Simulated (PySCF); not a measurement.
# C₄H₈O₂S: runs on many settings, part 2 of 2

PySCF 2.14.0. Atoms count from 0.

## 5. Ultraviolet spectrum: PBE0/6-31G* in chloroform

What the job is given:

```
{"job": {"kind": "uv", "xc": "PBE0", "basis": "6-31G*", "solvent": "chloroform", "nstates": 6, "ntriplets": 0, "tda": true, "grid": 1, "scf": {"aux": "def2-qzvpp-jkfit"}}, "charge": 0, "multiplicity": 1}
C      2.645557     0.409596    -0.034207
O      2.005672    -0.836363     0.131313
C      0.715599    -0.918040    -0.228941
C     -0.087999     0.015044    -0.720020
S     -1.785204    -0.446522    -1.132614
C     -2.531438     0.466641     0.302277
O     -1.906912    -1.867352    -0.808687
H      3.671821     0.271322     0.300241
H      2.163482     1.183735     0.570774
H      2.639200     0.718006    -1.084007
H      0.322541    -1.915345    -0.065111
H      0.174844     1.030210    -0.955356
H     -2.088902     0.101402     1.222073
H     -3.598326     0.269676     0.298525
H     -2.344349     1.525982     0.170519
```

Level: TDA PBE0/6-31G*, vertical, IEF-PCM chloroform (non-equilibrium linear response), core orbitals frozen in the response.

Log:

```text
final grid: 57176 points
cycle   1  E = -705.1203454749  dE =  1.176e+00  |g| = 9.099e-01  |ddm| = 3.854e+00
cycle   2  E = -704.6796478207  dE =  4.407e-01  |g| = 1.718e+00  |ddm| = 3.295e+00
cycle   3  E = -705.2724192846  dE = -5.928e-01  |g| = 2.195e-01  |ddm| = 2.605e+00
cycle   4  E = -705.2826986439  dE = -1.028e-02  |g| = 8.167e-02  |ddm| = 3.005e-01
cycle   5  E = -705.2842366856  dE = -1.538e-03  |g| = 1.857e-02  |ddm| = 8.429e-02
cycle   6  E = -705.2843151423  dE = -7.846e-05  |g| = 6.231e-03  |ddm| = 2.063e-02
cycle   7  E = -705.2843244074  dE = -9.265e-06  |g| = 1.587e-03  |ddm| = 7.217e-03
cycle   8  E = -705.2843249152  dE = -5.077e-07  |g| = 4.594e-04  |ddm| = 1.844e-03
cycle   9  E = -705.2843249591  dE = -4.389e-08  |g| = 1.327e-04  |ddm| = 5.915e-04
cycle  10  E = -705.2843249632  dE = -4.155e-09  |g| = 2.477e-05  |ddm| = 1.532e-04
cycle  11  E = -705.2843249633  dE = -1.337e-10  |g| = 9.507e-06  |ddm| = 3.515e-05
converged SCF energy = -705.2843249633

Static polarisability (au): isotropic 79.560, principal 57.354 75.031 106.296

Singlet excitations
state   eV       nm        f      main configurations
  1   5.8062    213.5   0.19510   H->L 0.83, H-1->L 0.12
  2   6.2125    199.6   0.01952   H->L+1 0.94
  3   6.6974    185.1   0.06147   H->L+2 0.62, H-1->L 0.32
  4   6.9625    178.1   0.11770   H-2->L 0.49, H-1->L 0.19, H-1->L+1 0.09
  5   7.1003    174.6   0.04506   H-1->L+2 0.25, H-2->L 0.25, H->L+2 0.19
  6   7.1608    173.1   0.01982   H-1->L+1 0.76, H-2->L 0.14
```

Run time: 4.3 s. Hardware: 1 thread of AMD EPYC 9R45, shared host; peak memory 0.67 GiB.

Frontier orbitals and where they lie:

```
orbital     eV                      atoms
 HOMO−3  -9.69   O1 45 %, C0 15 %, C2 8 %
 HOMO−2  -7.78  O6 67 %, C3 11 %, C5 11 %
 HOMO−1  -7.22  C3 34 %, O6 28 %, O1 17 %
   HOMO  -6.31  O6 28 %, S4 22 %, C3 17 %
   LUMO   0.55  C2 36 %, C3 22 %, S4 16 %
 LUMO+1   1.45   S4 62 %, O6 12 %, C3 9 %
 LUMO+2   1.82  S4 38 %, C3 22 %, C2 12 %
```

With each of the 6 states as a Gaussian band of 0.4 eV half-width at 1/e, the curve within the window shown has maxima at 213 nm (ε 8,200), 178 nm (ε 8,600) L/(mol cm). Beyond the last state computed it falls off for lack of states. The curve at chosen wavelengths:

nm, ε (L/mol/cm) and a bar:
```
      166       2342 #####
      169       4261 #############
      172       6362 #####################
      175       7991 ############################
      177       8552 ##############################
      180       8485 ##############################
      183       7539 ##########################
      186       6168 #####################
      189       4849 ###############
      192       3941 ############
      194       3668 ###########
      197       3802 ###########
      200       4521 ##############
      203       5625 ##################
      206       6810 #######################
      209       7752 ###########################
      211       8114 ############################
      214       8157 ############################
      217       7613 ##########################
      220       6618 ######################
      223       5384 #################
      226       4118 ############
      228       3335 #########
      231       2324 #####
      234       1541 ##
      237        975
```

Further results of this job:

```
           property  computed
  dipole moment (D)      5.38
polarisability (Å³)     11.79
 HOMO–LUMO gap (eV)      6.86
      −ε(HOMO) (eV)      6.31
```

## 6. Spin-spin couplings: PBE0/MINI

Same as in step 5 but for these lines:

```diff
@@ -1,2 +1,2 @@
-{"job": {"kind": "uv", "xc": "PBE0", "basis": "6-31G*", "solvent": "chloroform", "nstates": 6, "ntriplets": 0, "tda": true, "grid": 1, "scf": {"aux": "def2-qzvpp-jkfit"}}, "charge": 0, "multiplicity": 1}
+{"job": {"kind": "j", "xc": "PBE0", "basis": "MINI", "grid": 3}, "charge": 0, "multiplicity": 1}
 C      2.645557     0.409596    -0.034207
```

Method: PBE0/MINI indirect spin-spin coupling, non-relativistic, gas phase.

Log:

```text
coarse grid: 13104 points
cycle   1  E = -700.5621398321  dE =  1.520e+00  |g| = 6.828e-01  |ddm| = 5.925e+00
cycle   2  E = -698.4783335156  dE =  2.084e+00  |g| = 2.750e+00  |ddm| = 6.250e+00
cycle   3  E = -700.7446833453  dE = -2.266e+00  |g| = 2.575e-01  |ddm| = 5.142e+00
cycle   4  E = -700.7624312514  dE = -1.775e-02  |g| = 1.096e-01  |ddm| = 5.365e-01
cycle   5  E = -700.7663092647  dE = -3.878e-03  |g| = 1.647e-02  |ddm| = 1.909e-01
cycle   6  E = -700.7664117927  dE = -1.025e-04  |g| = 3.987e-03  |ddm| = 3.459e-02
cycle   7  E = -700.7664168323  dE = -5.040e-06  |g| = 1.490e-03  |ddm| = 9.939e-03
final grid: 181984 points
cycle   8  E = -700.7886885228  dE = -1.172e-05  |g| = 4.307e-03  |ddm| = 2.132e-02
cycle   9  E = -700.7886843872  dE =  4.136e-06  |g| = 5.503e-03  |ddm| = 1.857e-02
cycle  10  E = -700.7886939471  dE = -9.560e-06  |g| = 1.832e-03  |ddm| = 1.375e-02
cycle  11  E = -700.7886950803  dE = -1.133e-06  |g| = 2.734e-04  |ddm| = 3.739e-03
cycle  12  E = -700.7886951042  dE = -2.381e-08  |g| = 7.581e-05  |ddm| = 5.835e-04
cycle  13  E = -700.7886951058  dE = -1.676e-09  |g| = 2.290e-05  |ddm| = 1.451e-04
cycle  14  E = -700.7886951060  dE = -1.810e-10  |g| = 4.699e-06  |ddm| = 5.139e-05
converged SCF energy = -700.7886951060

Indirect spin-spin couplings (Hz)
  i      j    bonds     total        FC       PSO       DSO        SD
  0 C    1 O    1     22.149    21.492     0.796    -0.140         -
  0 C    2 C    2     -2.275    -1.987    -0.247    -0.040         -
  0 C    3 C    3      1.105     1.175    -0.099     0.029         -
  0 C    4 S    4     -0.240    -0.217    -0.012    -0.011         -
  0 C    5 C    5     -0.178    -0.157     0.002    -0.023         -
  0 C    7 H    1     77.411    76.600    -0.117     0.927         -
  0 C    8 H    1     74.972    74.228    -0.247     0.991         -
  0 C    9 H    1     75.235    74.493    -0.247     0.990         -
  0 C   10 H    3      3.952     4.561    -0.032    -0.577         -
  0 C   11 H    4      0.217     0.010    -0.074     0.281         -
  0 C   13 H    6     -0.177    -0.009     0.026    -0.194         -
  1 O    2 C    1     29.291    23.644     5.827    -0.180         -
  1 O    3 C    2      4.593     1.519     3.062     0.011         -
  1 O    5 C    4     -0.841    -0.890     0.030     0.019         -
  1 O    7 H    2     -7.942    -7.203    -0.765     0.026         -
  1 O    8 H    2     -0.983    -0.650    -0.404     0.071         -
  1 O    9 H    2     -0.996    -0.669    -0.398     0.071         -
  1 O   10 H    2    -12.080   -12.675     0.568     0.028         -
  1 O   11 H    3     -0.666    -1.459     0.750     0.043         -
  1 O   14 H    5      0.189     0.049     0.069     0.071         -
  2 C    3 C    1     49.638    56.670    -7.354     0.323         -
  2 C    4 S    2      2.121     2.082     0.031     0.008         -
  2 C    5 C    3      2.652     2.640     0.026    -0.014         -
  2 C    6 O    3     -0.841    -0.997     0.189    -0.032         -
  2 C    7 H    3      4.513     5.147    -0.070    -0.565         -
  2 C    8 H    3     -0.108     0.163    -0.249    -0.022         -
  2 C    9 H    3     -0.026     0.238    -0.248    -0.016         -
  2 C   10 H    1     96.818    95.137     0.210     1.471         -
  2 C   11 H    2     -5.266    -3.717    -1.300    -0.249         -
  2 C   13 H    4      0.294     0.539     0.028    -0.272         -
  2 C   14 H    4     -0.188    -0.067     0.013    -0.133         -
  3 C    4 S    1    -37.319   -36.851    -0.529     0.061         -
  3 C    5 C    2     -2.960    -3.036     0.031     0.045         -
  3 C    6 O    2     -2.686    -4.107     1.407     0.015         -
  3 C    7 H    4     -0.592    -0.158    -0.115    -0.319         -
  3 C    8 H    4      1.237     1.157    -0.161     0.241         -
  3 C    9 H    4      1.235     1.168    -0.173     0.240         -
  3 C   10 H    2     -2.809    -0.990    -1.707    -0.113         -
  3 C   11 H    1     92.941    92.328    -0.810     1.423         -
  3 C   12 H    3      1.943     1.601     0.096     0.245         -
  3 C   13 H    3      3.778     4.051     0.102    -0.376         -
  3 C   14 H    3      0.356     0.066     0.087     0.203         -
  4 S    5 C    1    -32.619   -32.834     0.170     0.045         -
  4 S    8 H    5      0.244     0.303    -0.036    -0.023         -
  4 S    9 H    5      0.209     0.243    -0.015    -0.019         -
  4 S   10 H    3     -1.731    -1.574    -0.188     0.031         -
  4 S   11 H    2      2.316     2.390    -0.070    -0.004         -
  4 S   12 H    2      3.026     3.143    -0.114    -0.003         -
  4 S   13 H    2      2.716     2.622     0.095    -0.001         -
  4 S   14 H    2      1.700     1.550     0.149     0.002         -
  5 C    6 O    2     -3.860    -3.838    -0.045     0.023         -
  5 C    7 H    6     -0.167    -0.034     0.033    -0.167         -
  5 C    8 H    6      0.471     0.437    -0.006     0.040         -
  5 C    9 H    6      0.364     0.446     0.029    -0.111         -
  5 C   10 H    4     -1.086    -1.043     0.056    -0.099         -
  5 C   11 H    3      0.549     0.497     0.025     0.027         -
  5 C   12 H    1     77.885    77.168    -0.274     0.992         -
  5 C   13 H    1     76.692    75.951    -0.203     0.944         -
  5 C   14 H    1     73.822    73.144    -0.295     0.972         -
  6 O   10 H    4      0.239     0.354     0.204    -0.319         -
  6 O   11 H    3      2.639     2.045     0.276     0.319         -
  6 O   12 H    3      0.571     0.874    -0.289    -0.014         -
  6 O   13 H    3     -0.120     0.474    -0.636     0.043         -
  6 O   14 H    3      1.860     1.486     0.052     0.322         -
  7 H    8 H    2     -8.580    -7.105     0.541    -2.016         -
  7 H    9 H    2     -8.594    -7.112     0.542    -2.024         -
  7 H   10 H    4     -1.849    -0.278     0.249    -1.820         -
  7 H   11 H    5     -0.982    -0.122     0.169    -1.030         -
  7 H   12 H    7     -0.384     0.001     0.088    -0.473         -
  7 H   13 H    7     -0.685    -0.005     0.141    -0.822         -
  7 H   14 H    7     -0.432     0.003     0.100    -0.535         -
  8 H    9 H    2     -7.630    -6.324     0.500    -1.806         -
  8 H   10 H    4     -1.740    -0.319     0.246    -1.667         -
  8 H   11 H    5      0.732    -0.687    -0.382     1.801         -
  8 H   12 H    7      0.369    -0.029    -0.093     0.491         -
  8 H   13 H    7     -0.398     0.033     0.089    -0.519         -
  8 H   14 H    7      0.371    -0.026    -0.084     0.481         -
  9 H   10 H    4     -1.737    -0.318     0.248    -1.666         -
  9 H   11 H    5      0.746    -0.729    -0.394     1.870         -
  9 H   12 H    7     -0.358    -0.028     0.104    -0.434         -
  9 H   13 H    7     -0.574     0.051     0.140    -0.765         -
 10 H   11 H    3      6.206     8.863    -0.009    -2.648         -
 10 H   12 H    5      0.699     0.182    -0.121     0.639         -
 10 H   13 H    5     -0.793     0.012     0.126    -0.930         -
 10 H   14 H    5     -0.842     0.036     0.152    -1.030         -
 11 H   12 H    4     -0.309    -0.117     0.078    -0.270         -
 11 H   13 H    4     -1.197    -0.092     0.243    -1.348         -
 11 H   14 H    4      0.967    -0.116    -0.161     1.243         -
 12 H   13 H    2     -8.451    -7.227     0.666    -1.890         -
 12 H   14 H    2     -8.303    -7.007     0.658    -1.953         -
 13 H   14 H    2     -8.706    -7.398     0.699    -2.007         -
```

Wall time 2.6 s (1 thread of AMD EPYC 9R45, shared host); peak memory 0.48 GiB.

This basis has no tight s functions, so the Fermi-contact terms are rough.

This run: J(C2,H10) 96.8 Hz, J(C3,H11) 92.9 Hz, J(C5,H12) 76.1 Hz (means over like pairs).

## 7. Side by side: spin-spin couplings

Couplings (Hz), each a mean over the pairs like the one named, with basis size and wall time:

```
            run  C2–H10  C3–H11  C0–H7  C5–H12  C2–C3  O1–C2  C3–S4  functions   time
HCTH407/IGLO-II   161.1   142.1  117.8   115.4   85.7   36.6  -27.4        215   16 s
      PBE0/MINI    96.8    92.9   75.9    76.1   49.6   29.3  -37.3         47  2.6 s
```

## 8. Run by run: NMR shifts

Shifts (ppm) of some atoms, chosen among heavy atoms and hydrogens apart, means over like atoms, with basis size and wall time:

```csv
run,C2,C3,C5,H10,H12,O1,O6,functions,time
PBE0/pcSseg-1,160.1,113.3,52.6,7.19,2.28,121.4,32.3,166,17 s
KT3/pcSseg-1,146.9,104.8,50.4,6.94,2.20,129.3,47.1,166,17 s
```

## 9. Summary of results

What follows sums up all 2 parts.

| quantity | value |
| --- | --- |
| largest coupling of the table (HCTH407/IGLO-II) | 1J(C,H) C2–H10, 161.1 Hz |
| 13C shifts against TMS (PBE0/pcSseg-1) | 160.1, 113.3, 57.2, 52.6 ppm |
| 1H shifts against TMS (PBE0/pcSseg-1, means over atoms taken as alike) | 7.19, 4.88, 3.78, 2.28 ppm |
| 17O shifts against H2O (PBE0/pcSseg-1) | 121.4, 32.3 ppm |
| 33S shifts against CS2 (PBE0/pcSseg-1) | 301 ppm |
| potential on the surface of density 0.002 e/bohr³, 1st and 99th percentile | -2.07 V and 1.31 V |
| lowest singlet (PBE0/6-31G*) | 5.81 eV (214 nm), f = 0.195 |
| range of J(C2,H10), mean over like pairs | 96.8 to 161.1 Hz |
| range of the shift of O6 | 32.3 to 47.1 ppm |
| property runs in this session | 5, of which 0 failed and 1 gave unsound results |

**Reading.** Single values in the summary come from the first sound run of each kind (HCTH407/IGLO-II; PBE0/pcSseg-1; PBE0/6-31G*), which need not be the best level. In the run at HCTH407/IGLO-II, the largest coupling of the table is C2–H10, 161.1 Hz, of which the Fermi-contact term gives 160.5 Hz. Couplings across rotatable bonds belong to this one conformer; where others are populated, the observed values are averages. The most deshielded carbon is C2 (alkene carbon bearing oxygen), at 160.1 ppm: an sp2 carbon further deshielded by the attached heteroatom. H10 (hydrogen on an alkene carbon bearing oxygen) lies farthest downfield among hydrogen, at 7.19 ppm; olefinic region. At PBE0/pcSseg-1: The largest span, 409 ppm, is at O6, where the paramagnetic term is -94 ppm. The first singlet state (HOMO→LUMO 0.83, HOMO−1→LUMO 0.12) lies at 5.81 eV and is bright. The coupling C2–H10, as a mean over pairs of its kind, runs from 96.8 Hz (PBE0/MINI) to 161.1 Hz (HCTH407/IGLO-II). Among the atoms with a shift in every run: In ppm, O6 moves most: its shift spreads over 14.8 ppm, from 32.3 (PBE0/pcSseg-1) to 47.1 (KT3/pcSseg-1). Couplings from bases without tight functions are rough.
